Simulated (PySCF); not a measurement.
# C₂H₇NOSi₂: core binding energies at several levels of theory

Aim: compute the core binding energies of C₂H₇NOSi₂ (`CO[SiH2][SiH2]C#N`) at several levels, and see how far they spread and what each costs.

The runs use PySCF 2.14.0, with density-fitted response routines of our own; the level of theory stands in each step. All values are computed, except where a source is named. Atoms are numbered from 0 throughout.

## (1) Starting geometry

13 atoms, charge 0, multiplicity 1; geometry from: GFN2-xTB. The atoms were then displaced at random by about 0.01 Å, so the start is not that level's minimum.

Bonds of the start (Å): C0–O1 1.37, O1–Si2 1.61, Si2–Si3 2.34, Si3–C4 1.84, C4–N5 1.14, C0–H6 1.12, C0–H7 1.07, C0–H8 1.07, Si2–H9 1.46, Si2–H10 1.49, Si3–H11 1.48, Si3–H12 1.48.

## (2) Geometry optimisation at PBE0-D3(BJ)/def2-SVP

Job settings and geometry (Å):

```
{"job": {"xc": "PBE0", "basis": "def2-SVP", "d3": "d3bj", "grid": 1, "shake": 0.01, "kind": "geom"}, "charge": 0, "multiplicity": 1}
C     -2.591490    -0.113850     0.057250
O     -1.276150     0.278140    -0.018200
Si     0.020940    -0.674610     0.075900
Si     1.682490     0.954380    -0.153220
C      3.286120     0.057250    -0.076080
N      4.281320    -0.496090    -0.013030
H     -3.210370     0.808270    -0.054910
H     -2.818300    -0.555430     1.007420
H     -2.862610    -0.784260    -0.726900
H      0.000200    -1.711680    -0.949370
H      0.032500    -1.416180     1.365210
H      1.767790     1.963200     0.919540
H      1.693410     1.673990    -1.443920
```

Started as:

```
OMP_NUM_THREADS=1 python probes_run.py task.json out
```

One launch serves the whole session: the jobs run in the order shown.

The program printed:

```text
step   0  E = -788.56173846  max force = 0.044378
step   1  E = -788.57028268  max force = 0.004220
step   2  E = -788.57048510  max force = 0.001477
step   3  E = -788.57054902  max force = 0.000863
step   4  E = -788.57058046  max force = 0.000841
step   5  E = -788.57059925  max force = 0.000525
step   6  E = -788.57060492  max force = 0.000526
step   7  E = -788.57060625  max force = 0.000445
optimisation converged
```

It took 56 s on 1 thread of Arm Neoverse V1, shared host; peak memory 0.51 GiB.

The steps of the relaxation:

| step | energy from step 0 (eV) | largest force component (eV/Å) |
| --- | --- | --- |
| 0 | 0.0000 | 2.2820 |
| 1 | -0.2325 | 0.2170 |
| 2 | -0.2380 | 0.0760 |
| 3 | -0.2397 | 0.0444 |
| 4 | -0.2406 | 0.0432 |
| 5 | -0.2411 | 0.0270 |
| 6 | -0.2413 | 0.0270 |
| 7 | -0.2413 | 0.0229 |

Distances of close pairs at the start and the end, largest changes first:

| bond | before (Å) | after (Å) | change (Å) |
| --- | --- | --- | --- |
| O1–Si2 | 1.612 | 1.666 | +0.053 |
| C0–H8 | 1.067 | 1.106 | +0.039 |
| Si2–H9 | 1.458 | 1.497 | +0.039 |
| C0–H7 | 1.072 | 1.105 | +0.033 |
| C0–O1 | 1.375 | 1.404 | +0.029 |
| Si3–C4 | 1.839 | 1.862 | +0.022 |
| C4–N5 | 1.140 | 1.160 | +0.020 |
| C0–H6 | 1.116 | 1.100 | -0.016 |

The final coordinates are the input of the step that follows.

| at the end point | value |
| --- | --- |
| rotational constants (GHz, main isotopes) | 7.842, 0.890, 0.819 |
| dipole moment (D) | 4.24 |

## (3) Core-electron binding energies: SCAN, X2C

Job settings and geometry (Å):

```
{"job": {"kind": "xps"}, "charge": 0, "multiplicity": 1}
C     -2.671677    -0.144469     0.048553
O     -1.367810     0.370855    -0.018584
Si     0.013111    -0.556534     0.066571
Si     1.765823     0.981213    -0.153739
C      3.346442     0.006972    -0.019467
N      4.299376    -0.648445     0.072697
H     -3.383615     0.690511    -0.028548
H     -2.859286    -0.667641     1.004155
H     -2.879292    -0.848730    -0.778054
H      0.067324    -1.569921    -1.034430
H      0.113752    -1.276995     1.375025
H      1.785057     1.993442     0.939474
H      1.777807     1.654156    -1.483403
```

Level: delta-SCF UKS SCAN, pcX-2 on the ionised atom, pcseg-1 elsewhere, spin-free X2C.

The program printed:

```text
ground state, core basis on atom 0 (C), 158 functions
  cycle   1  E = -790.35721678  |g| = 6.81e-01
  cycle   2  E = -789.94162453  |g| = 1.53e+00
  cycle   3  E = -790.44158942  |g| = 2.37e-01
  cycle   4  E = -790.44926599  |g| = 1.62e-01
  cycle   5  E = -790.45494890  |g| = 3.57e-02
  cycle   6  E = -790.45527975  |g| = 7.66e-03
  cycle   7  E = -790.45529620  |g| = 1.55e-03
  cycle   8  E = -790.45529746  |g| = 7.70e-04
  cycle   9  E = -790.45529589  |g| = 1.07e-04
  E(ground) = -790.52816463 Eh
hole in C 1s of atom 0
  cycle   1  E = -779.14711335  |g| = 1.50e+00
  cycle   2  E = -776.30923843  |g| = 2.46e+00
  cycle   3  E = -778.95935046  |g| = 1.21e+00
  cycle   4  E = -779.62471706  |g| = 4.24e-01
  cycle   5  E = -779.64467415  |g| = 3.40e-01
  cycle   6  E = -779.67563969  |g| = 2.25e-01
  cycle   7  E = -779.69807973  |g| = 2.34e-02
  cycle   8  E = -779.69834012  |g| = 1.05e-02
  cycle   9  E = -779.69841648  |g| = 2.59e-03
  cycle  10  E = -779.69842226  |g| = 1.45e-03
  cycle  11  E = -779.69842338  |g| = 5.98e-04
  cycle  12  E = -779.69842415  |g| = 1.77e-04
  E(ion) = -779.77048792 Eh   <S^2> = 0.7725   hole on atom = 1.000   binding energy = 292.731 eV
ground state, core basis on atom 1 (O), 158 functions
  cycle   1  E = -790.48778961  |g| = 9.95e-02
  cycle   2  E = -790.48692254  |g| = 8.08e-02
  cycle   3  E = -790.48747633  |g| = 6.15e-02
  cycle   4  E = -790.48813369  |g| = 5.98e-03
  cycle   5  E = -790.48814232  |g| = 2.41e-03
  cycle   6  E = -790.48814312  |g| = 1.00e-03
  cycle   7  E = -790.48814222  |g| = 9.57e-05
  E(ground) = -790.55820936 Eh
hole in O 1s of atom 1
  cycle   1  E = -769.86965829  |g| = 2.23e+00
  cycle   2  E = -767.99019379  |g| = 2.64e+00
  cycle   3  E = -770.20356917  |g| = 9.27e-01
  cycle   4  E = -770.40525662  |g| = 7.56e-01
  cycle   5  E = -770.59489969  |g| = 4.54e-01
  cycle   6  E = -770.69862373  |g| = 6.41e-02
  cycle   7  E = -770.70072103  |g| = 1.17e-02
  cycle   8  E = -770.70080284  |g| = 3.75e-03
  cycle   9  E = -770.70081053  |g| = 1.52e-03
  cycle  10  E = -770.70081361  |g| = 5.83e-04
  cycle  11  E = -770.70081270  |g| = 2.60e-04
  E(ion) = -770.77101213 Eh   <S^2> = 0.7622   hole on atom = 1.000   binding energy = 538.437 eV
ground state, core basis on atom 2 (Si), 169 functions
  cycle   1  E = -790.55284892  |g| = 2.97e-01
  cycle   2  E = -790.55035301  |g| = 1.44e-01
  cycle   3  E = -790.54818402  |g| = 1.75e-01
  cycle   4  E = -790.55394240  |g| = 1.58e-02
  cycle   5  E = -790.55396501  |g| = 9.84e-03
  cycle   6  E = -790.55398639  |g| = 1.55e-03
  cycle   7  E = -790.55398702  |g| = 2.63e-04
  E(ground) = -790.58541965 Eh
hole in Si 1s of atom 2
  cycle   1  E = -721.59333516  |g| = 4.35e+00
  cycle   2  E = -719.76334648  |g| = 2.69e+00
  cycle   3  E = -713.06506807  |g| = 3.14e+00
  cycle   4  E = -721.88982671  |g| = 1.25e+00
  cycle   5  E = -722.34856411  |g| = 8.27e-01
  cycle   6  E = -722.56340551  |g| = 4.46e-01
  cycle   7  E = -722.65464139  |g| = 8.19e-02
  cycle   8  E = -722.65729291  |g| = 4.48e-02
  cycle   9  E = -722.65814372  |g| = 8.48e-03
  cycle  10  E = -722.65818045  |g| = 3.45e-03
  cycle  11  E = -722.65818700  |g| = 1.09e-03
  cycle  12  E = -722.65818766  |g| = 2.12e-04
  E(ion) = -722.69695116 Eh   <S^2> = 0.7524   hole on atom = 1.000   binding energy = 1847.339 eV
hole in Si 2p of atom 2
  cycle   1  E = -786.25408906  |g| = 1.24e+00
  cycle   2  E = -785.60511281  |g| = 1.45e+00
  cycle   3  E = -786.32281802  |g| = 7.10e-01
  cycle   4  E = -786.50161130  |g| = 4.16e-01
  cycle   5  E = -786.57293319  |g| = 1.42e-01
  cycle   6  E = -786.58288255  |g| = 4.56e-02
  cycle   7  E = -786.58364876  |g| = 1.74e-02
  cycle   8  E = -786.58376470  |g| = 4.79e-03
  cycle   9  E = -786.58377606  |g| = 1.10e-03
  cycle  10  E = -786.58377827  |g| = 4.06e-04
  E(ion) = -786.62557378 Eh   <S^2> = 0.7517   hole on atom = 1.002   binding energy = 107.753 eV
  2p3/2 = 107.515 eV   2p1/2 = 108.139 eV
ground state, core basis on atom 3 (Si), 169 functions
  cycle   1  E = -790.54711780  |g| = 2.87e-01
  cycle   2  E = -790.54685734  |g| = 5.44e-02
  cycle   3  E = -790.54391042  |g| = 1.23e-01
  cycle   4  E = -790.54726630  |g| = 2.64e-02
  cycle   5  E = -790.54740514  |g| = 7.94e-03
  cycle   6  E = -790.54741777  |g| = 1.07e-03
  cycle   7  E = -790.54741910  |g| = 1.27e-04
  E(ground) = -790.57918978 Eh
hole in Si 1s of atom 3
  cycle   1  E = -721.58722412  |g| = 4.35e+00
  cycle   2  E = -719.62681082  |g| = 2.65e+00
  cycle   3  E = -716.07024467  |g| = 2.78e+00
  cycle   4  E = -722.49642083  |g| = 5.30e-01
  cycle   5  E = -722.52746904  |g| = 5.04e-01
  cycle   6  E = -722.62558970  |g| = 2.30e-01
  cycle   7  E = -722.65116730  |g| = 3.94e-02
  cycle   8  E = -722.65186778  |g| = 1.62e-02
  cycle   9  E = -722.65196937  |g| = 5.74e-03
  cycle  10  E = -722.65198501  |g| = 1.35e-03
  cycle  11  E = -722.65198465  |g| = 4.09e-04
  E(ion) = -722.69166354 Eh   <S^2> = 0.7525   hole on atom = 1.000   binding energy = 1847.314 eV
hole in Si 2p of atom 3
  cycle   1  E = -786.24473337  |g| = 1.24e+00
  cycle   2  E = -784.19605966  |g| = 1.83e+00
  cycle   3  E = -785.96719563  |g| = 1.09e+00
  cycle   4  E = -786.50831789  |g| = 3.24e-01
  cycle   5  E = -786.53713584  |g| = 2.82e-01
  cycle   6  E = -786.56978870  |g| = 9.70e-02
  cycle   7  E = -786.57374651  |g| = 2.08e-02
  cycle   8  E = -786.57392594  |g| = 6.41e-03
  cycle   9  E = -786.57394700  |g| = 1.58e-03
  cycle  10  E = -786.57394966  |g| = 4.74e-04
  E(ion) = -786.61645221 Eh   <S^2> = 0.7521   hole on atom = 1.002   binding energy = 107.832 eV
  2p3/2 = 107.588 eV   2p1/2 = 108.212 eV
ground state, core basis on atom 4 (C), 158 functions
  cycle   1  E = -790.45799224  |g| = 6.11e-02
  cycle   2  E = -790.45761292  |g| = 4.87e-02
  cycle   3  E = -790.45711958  |g| = 6.71e-02
  cycle   4  E = -790.45813755  |g| = 7.87e-03
  cycle   5  E = -790.45815886  |g| = 8.44e-04
  cycle   6  E = -790.45815821  |g| = 2.79e-04
  E(ground) = -790.53365071 Eh
hole in C 1s of atom 4
  cycle   1  E = -779.18539047  |g| = 1.50e+00
  cycle   2  E = -772.21535607  |g| = 2.92e+00
  cycle   3  E = -774.53896599  |g| = 2.22e+00
  cycle   4  E = -779.49144765  |g| = 7.51e-01
  cycle   5  E = -779.57491919  |g| = 6.06e-01
  cycle   6  E = -779.35601944  |g| = 6.32e-01
  cycle   7  E = -779.73589028  |g| = 8.12e-02
  cycle   8  E = -779.73850296  |g| = 3.36e-02
  cycle   9  E = -779.73943330  |g| = 1.29e-02
  cycle  10  E = -779.73957412  |g| = 7.89e-03
  cycle  11  E = -779.73966566  |g| = 5.61e-03
  cycle  12  E = -779.73971700  |g| = 2.22e-03
  cycle  13  E = -779.73972484  |g| = 7.43e-04
  cycle  14  E = -779.73972584  |g| = 2.38e-04
  E(ion) = -779.81288635 Eh   <S^2> = 0.8210   hole on atom = 1.000   binding energy = 291.727 eV
ground state, core basis on atom 5 (N), 158 functions
  cycle   1  E = -790.46812335  |g| = 7.57e-02
  cycle   2  E = -790.46686035  |g| = 8.02e-02
  cycle   3  E = -790.46675359  |g| = 8.26e-02
  cycle   4  E = -790.46827843  |g| = 4.59e-03
  cycle   5  E = -790.46828303  |g| = 8.43e-04
  cycle   6  E = -790.46828431  |g| = 3.91e-04
  E(ground) = -790.54040327 Eh
hole in N 1s of atom 5
  cycle   1  E = -774.87080171  |g| = 1.84e+00
  cycle   2  E = -768.73134611  |g| = 3.01e+00
  cycle   3  E = -773.84378640  |g| = 1.76e+00
  cycle   4  E = -775.42605318  |g| = 5.66e-01
  cycle   5  E = -775.47236488  |g| = 5.19e-01
  cycle   6  E = -775.54429424  |g| = 1.96e-01
  cycle   7  E = -775.58090575  |g| = 3.45e-02
  cycle   8  E = -775.58187860  |g| = 2.10e-02
  cycle   9  E = -775.58223958  |g| = 8.21e-03
  cycle  10  E = -775.58234850  |g| = 4.40e-03
  cycle  11  E = -775.58238710  |g| = 1.92e-03
  cycle  12  E = -775.58239173  |g| = 1.05e-03
  cycle  13  E = -775.58239188  |g| = 2.58e-04
  E(ion) = -775.65398979 Eh   <S^2> = 0.8207   hole on atom = 1.000   binding energy = 405.080 eV
```

It took 56 s on 1 thread of Arm Neoverse V1, shared host; peak memory 0.61 GiB.

Binding energies by hole, beside the orbital energy of the ground state; the difference holds orbital relaxation and, for a density functional, its self-interaction error:

| hole | stands for | environment | ΔSCF (eV; 2p as the shell's mean) | −ε (eV) | ⟨S²⟩ |
| --- | --- | --- | --- | --- | --- |
| C1s on C0 | C0 | methyl carbon bonded to O | 292.73 | 275.4 | 0.773 |
| O1s on O1 | O1 | oxygen bonded to C, Si | 538.44 | 517.1 | 0.762 |
| Si1s on Si2 | Si2 | silicon bonded to O, Si, 2 H | 1847.34 | 1794.3 | 0.752 |
| Si2p on Si2 | Si2 | silicon bonded to O, Si, 2 H | 107.72 | 97.1 | 0.752 |
| Si1s on Si3 | Si3 | silicon bonded to C, Si, 2 H | 1847.31 | 1794.3 | 0.752 |
| Si2p on Si3 | Si3 | silicon bonded to C, Si, 2 H | 107.80 | 97.1 | 0.752 |
| C1s on C4 | C4 | nitrile carbon | 291.73 | 274.4 | 0.821 |
| N1s on N5 | N5 | nitrile nitrogen | 405.08 | 386.2 | 0.821 |

With the spin-orbit splitting: Si2 2p3/2 107.51, 2p1/2 108.14 eV; Si3 2p3/2 107.59, 2p1/2 108.21 eV. The table gives each 2p level as the mean over the whole 2p shell (two parts 2p3/2, one part 2p1/2), which differs a little from the single hole in the log.

## (4) Core holes by ΔSCF: B3LYP, X2C

The job, as its differences from that of step 3:

```diff
@@ -1,2 +1,2 @@
-{"job": {"kind": "xps"}, "charge": 0, "multiplicity": 1}
+{"job": {"kind": "xps", "xc": "B3LYP"}, "charge": 0, "multiplicity": 1}
 C     -2.671677    -0.144469     0.048553
```

With the program's defaults for keys left out, this is: delta-SCF UKS B3LYP, pcX-2 on the ionised atom, pcseg-1 elsewhere, spin-free X2C.

The program printed:

```text
ground state, core basis on atom 0 (C), 158 functions
  cycle   1  E = -790.50965993  |g| = 6.96e-01
  cycle   2  E = -790.18791046  |g| = 1.42e+00
  cycle   3  E = -790.60445227  |g| = 1.73e-01
  cycle   4  E = -790.60797066  |g| = 1.22e-01
  cycle   5  E = -790.61107054  |g| = 1.91e-02
  cycle   6  E = -790.61116923  |g| = 3.92e-03
  cycle   7  E = -790.61117335  |g| = 6.57e-04
  cycle   8  E = -790.61117159  |g| = 2.37e-04
  E(ground) = -790.61151218 Eh
hole in C 1s of atom 0
  cycle   1  E = -779.30583816  |g| = 1.50e+00
  cycle   2  E = -777.08828420  |g| = 2.39e+00
  cycle   3  E = -779.60177759  |g| = 7.20e-01
  cycle   4  E = -779.77658087  |g| = 4.38e-01
  cycle   5  E = -779.83587978  |g| = 1.80e-01
  cycle   6  E = -779.84417684  |g| = 1.28e-01
  cycle   7  E = -779.85109596  |g| = 1.26e-02
  cycle   8  E = -779.85117455  |g| = 3.85e-03
  cycle   9  E = -779.85118488  |g| = 1.12e-03
  cycle  10  E = -779.85118627  |g| = 4.81e-04
  E(ion) = -779.85146198 Eh   <S^2> = 0.7612   hole on atom = 1.000   binding energy = 292.796 eV
ground state, core basis on atom 1 (O), 158 functions
  cycle   1  E = -790.64192471  |g| = 6.93e-02
  cycle   2  E = -790.64164305  |g| = 5.14e-02
  cycle   3  E = -790.64187109  |g| = 3.64e-02
  cycle   4  E = -790.64209262  |g| = 2.39e-03
  cycle   5  E = -790.64209453  |g| = 1.41e-03
  cycle   6  E = -790.64209394  |g| = 2.06e-04
  E(ground) = -790.64188086 Eh
hole in O 1s of atom 1
  cycle   1  E = -770.03917988  |g| = 2.24e+00
  cycle   2  E = -769.62963269  |g| = 2.20e+00
  cycle   3  E = -770.82905338  |g| = 3.36e-01
  cycle   4  E = -770.84748088  |g| = 1.95e-01
  cycle   5  E = -770.86116892  |g| = 9.16e-02
  cycle   6  E = -770.86479383  |g| = 1.20e-02
  cycle   7  E = -770.86487554  |g| = 2.13e-03
  cycle   8  E = -770.86487677  |g| = 5.44e-04
  cycle   9  E = -770.86487861  |g| = 1.99e-04
  E(ion) = -770.86448513 Eh   <S^2> = 0.7570   hole on atom = 1.000   binding energy = 538.170 eV
ground state, core basis on atom 2 (Si), 169 functions
  cycle   1  E = -790.68160582  |g| = 1.72e-01
  cycle   2  E = -790.68099017  |g| = 8.76e-02
  cycle   3  E = -790.68109371  |g| = 7.88e-02
  cycle   4  E = -790.68221078  |g| = 1.14e-02
  cycle   5  E = -790.68222637  |g| = 5.31e-03
  cycle   6  E = -790.68223344  |g| = 7.26e-04
  cycle   7  E = -790.68223330  |g| = 8.74e-05
  E(ground) = -790.68232781 Eh
hole in Si 1s of atom 2
  cycle   1  E = -721.75918307  |g| = 4.39e+00
  cycle   2  E = -721.97283621  |g| = 2.08e+00
  cycle   3  E = -722.52843794  |g| = 7.90e-01
  cycle   4  E = -722.72989831  |g| = 5.10e-01
  cycle   5  E = -722.81927036  |g| = 2.24e-01
  cycle   6  E = -722.84133760  |g| = 7.24e-02
  cycle   7  E = -722.84341340  |g| = 1.46e-02
  cycle   8  E = -722.84350187  |g| = 3.62e-03
  cycle   9  E = -722.84350856  |g| = 4.98e-04
  E(ion) = -722.84365756 Eh   <S^2> = 0.7518   hole on atom = 1.000   binding energy = 1845.984 eV
hole in Si 2p of atom 2
  cycle   1  E = -786.38976686  |g| = 1.23e+00
  cycle   2  E = -786.33749908  |g| = 1.05e+00
  cycle   3  E = -786.67944793  |g| = 3.11e-01
  cycle   4  E = -786.70797129  |g| = 1.94e-01
  cycle   5  E = -786.72146004  |g| = 7.75e-02
  cycle   6  E = -786.72386303  |g| = 2.96e-02
  cycle   7  E = -786.72424471  |g| = 3.02e-03
  cycle   8  E = -786.72424877  |g| = 7.76e-04
  cycle   9  E = -786.72424956  |g| = 2.15e-04
  E(ion) = -786.72439209 Eh   <S^2> = 0.7521   hole on atom = 1.002   binding energy = 107.701 eV
  2p3/2 = 107.468 eV   2p1/2 = 108.088 eV
ground state, core basis on atom 3 (Si), 169 functions
  cycle   1  E = -790.67503699  |g| = 1.63e-01
  cycle   2  E = -790.67498328  |g| = 4.27e-02
  cycle   3  E = -790.67434724  |g| = 6.53e-02
  cycle   4  E = -790.67521180  |g| = 1.79e-02
  cycle   5  E = -790.67527205  |g| = 4.25e-03
  cycle   6  E = -790.67527637  |g| = 5.18e-04
  cycle   7  E = -790.67527538  |g| = 6.37e-05
  E(ground) = -790.67577290 Eh
hole in Si 1s of atom 3
  cycle   1  E = -721.75318415  |g| = 4.39e+00
  cycle   2  E = -721.87076391  |g| = 2.12e+00
  cycle   3  E = -722.09711105  |g| = 1.22e+00
  cycle   4  E = -722.61860590  |g| = 6.96e-01
  cycle   5  E = -722.82412453  |g| = 1.65e-01
  cycle   6  E = -722.83767127  |g| = 3.10e-02
  cycle   7  E = -722.83819988  |g| = 8.99e-03
  cycle   8  E = -722.83823838  |g| = 3.33e-03
  cycle   9  E = -722.83824293  |g| = 7.99e-04
  cycle  10  E = -722.83824363  |g| = 1.89e-04
  E(ion) = -722.83880241 Eh   <S^2> = 0.7518   hole on atom = 1.000   binding energy = 1845.938 eV
hole in Si 2p of atom 3
  cycle   1  E = -786.38063620  |g| = 1.23e+00
  cycle   2  E = -786.22395136  |g| = 1.14e+00
  cycle   3  E = -786.50491888  |g| = 6.78e-01
  cycle   4  E = -786.70408432  |g| = 1.55e-01
  cycle   5  E = -786.71343097  |g| = 5.10e-02
  cycle   6  E = -786.71488725  |g| = 1.02e-02
  cycle   7  E = -786.71494929  |g| = 1.81e-03
  cycle   8  E = -786.71495074  |g| = 1.14e-03
  cycle   9  E = -786.71495098  |g| = 3.10e-04
  E(ion) = -786.71549511 Eh   <S^2> = 0.7520   hole on atom = 1.002   binding energy = 107.765 eV
  2p3/2 = 107.518 eV   2p1/2 = 108.138 eV
ground state, core basis on atom 4 (C), 158 functions
  cycle   1  E = -790.61466120  |g| = 4.67e-02
  cycle   2  E = -790.61421749  |g| = 5.08e-02
  cycle   3  E = -790.61449893  |g| = 3.74e-02
  cycle   4  E = -790.61479714  |g| = 4.43e-03
  cycle   5  E = -790.61480397  |g| = 4.63e-04
  E(ground) = -790.61515705 Eh
hole in C 1s of atom 4
  cycle   1  E = -779.34531700  |g| = 1.51e+00
  cycle   2  E = -772.50688337  |g| = 2.92e+00
  cycle   3  E = -775.64257708  |g| = 2.31e+00
  cycle   4  E = -779.72962898  |g| = 5.74e-01
  cycle   5  E = -779.72953623  |g| = 5.90e-01
  cycle   6  E = -779.88722619  |g| = 4.48e-02
  cycle   7  E = -779.88825121  |g| = 2.44e-02
  cycle   8  E = -779.88855014  |g| = 9.77e-03
  cycle   9  E = -779.88863306  |g| = 3.71e-03
  cycle  10  E = -779.88866028  |g| = 2.46e-03
  cycle  11  E = -779.88867981  |g| = 1.45e-03
  cycle  12  E = -779.88868362  |g| = 4.35e-04
  E(ion) = -779.88900032 Eh   <S^2> = 0.7818   hole on atom = 1.000   binding energy = 291.874 eV
ground state, core basis on atom 5 (N), 158 functions
  cycle   1  E = -790.62248469  |g| = 6.08e-02
  cycle   2  E = -790.62104631  |g| = 8.88e-02
  cycle   3  E = -790.62242983  |g| = 3.70e-02
  cycle   4  E = -790.62272269  |g| = 1.21e-03
  cycle   5  E = -790.62272397  |g| = 3.89e-04
  E(ground) = -790.62299996 Eh
hole in N 1s of atom 5
  cycle   1  E = -775.03292930  |g| = 1.85e+00
  cycle   2  E = -769.15914690  |g| = 3.04e+00
  cycle   3  E = -774.62563924  |g| = 1.44e+00
  cycle   4  E = -775.58453700  |g| = 5.74e-01
  cycle   5  E = -775.68539691  |g| = 3.54e-01
  cycle   6  E = -775.72879357  |g| = 7.82e-02
  cycle   7  E = -775.73229665  |g| = 3.90e-02
  cycle   8  E = -775.73293848  |g| = 6.98e-03
  cycle   9  E = -775.73298793  |g| = 3.39e-03
  cycle  10  E = -775.73300210  |g| = 1.52e-03
  cycle  11  E = -775.73300863  |g| = 1.03e-03
  cycle  12  E = -775.73300951  |g| = 2.67e-04
  E(ion) = -775.73327300 Eh   <S^2> = 0.7788   hole on atom = 1.000   binding energy = 405.170 eV
```

Wall time 79 s (1 thread of Arm Neoverse V1, shared host); peak memory 0.7 GiB.

Binding energies by hole, beside the orbital energy of the ground state; the difference holds orbital relaxation and, for a density functional, its self-interaction error:

| hole | stands for | environment | ΔSCF (eV; 2p as the shell's mean) | −ε (eV) | ⟨S²⟩ |
| --- | --- | --- | --- | --- | --- |
| C1s on C0 | C0 | methyl carbon bonded to O | 292.80 | 278.7 | 0.761 |
| O1s on O1 | O1 | oxygen bonded to C, Si | 538.17 | 521.2 | 0.757 |
| Si1s on Si2 | Si2 | silicon bonded to O, Si, 2 H | 1845.98 | 1803.9 | 0.752 |
| Si2p on Si2 | Si2 | silicon bonded to O, Si, 2 H | 107.67 | 99.7 | 0.752 |
| Si1s on Si3 | Si3 | silicon bonded to C, Si, 2 H | 1845.94 | 1803.8 | 0.752 |
| Si2p on Si3 | Si3 | silicon bonded to C, Si, 2 H | 107.72 | 99.7 | 0.752 |
| C1s on C4 | C4 | nitrile carbon | 291.87 | 277.7 | 0.782 |
| N1s on N5 | N5 | nitrile nitrogen | 405.17 | 390.1 | 0.779 |

With the spin-orbit splitting: Si2 2p3/2 107.47, 2p1/2 108.09 eV; Si3 2p3/2 107.52, 2p1/2 108.14 eV. The table gives each 2p level as the mean over the whole 2p shell (two parts 2p3/2, one part 2p1/2), which differs a little from the single hole in the log.

(Part 1 of 4 ends here.)
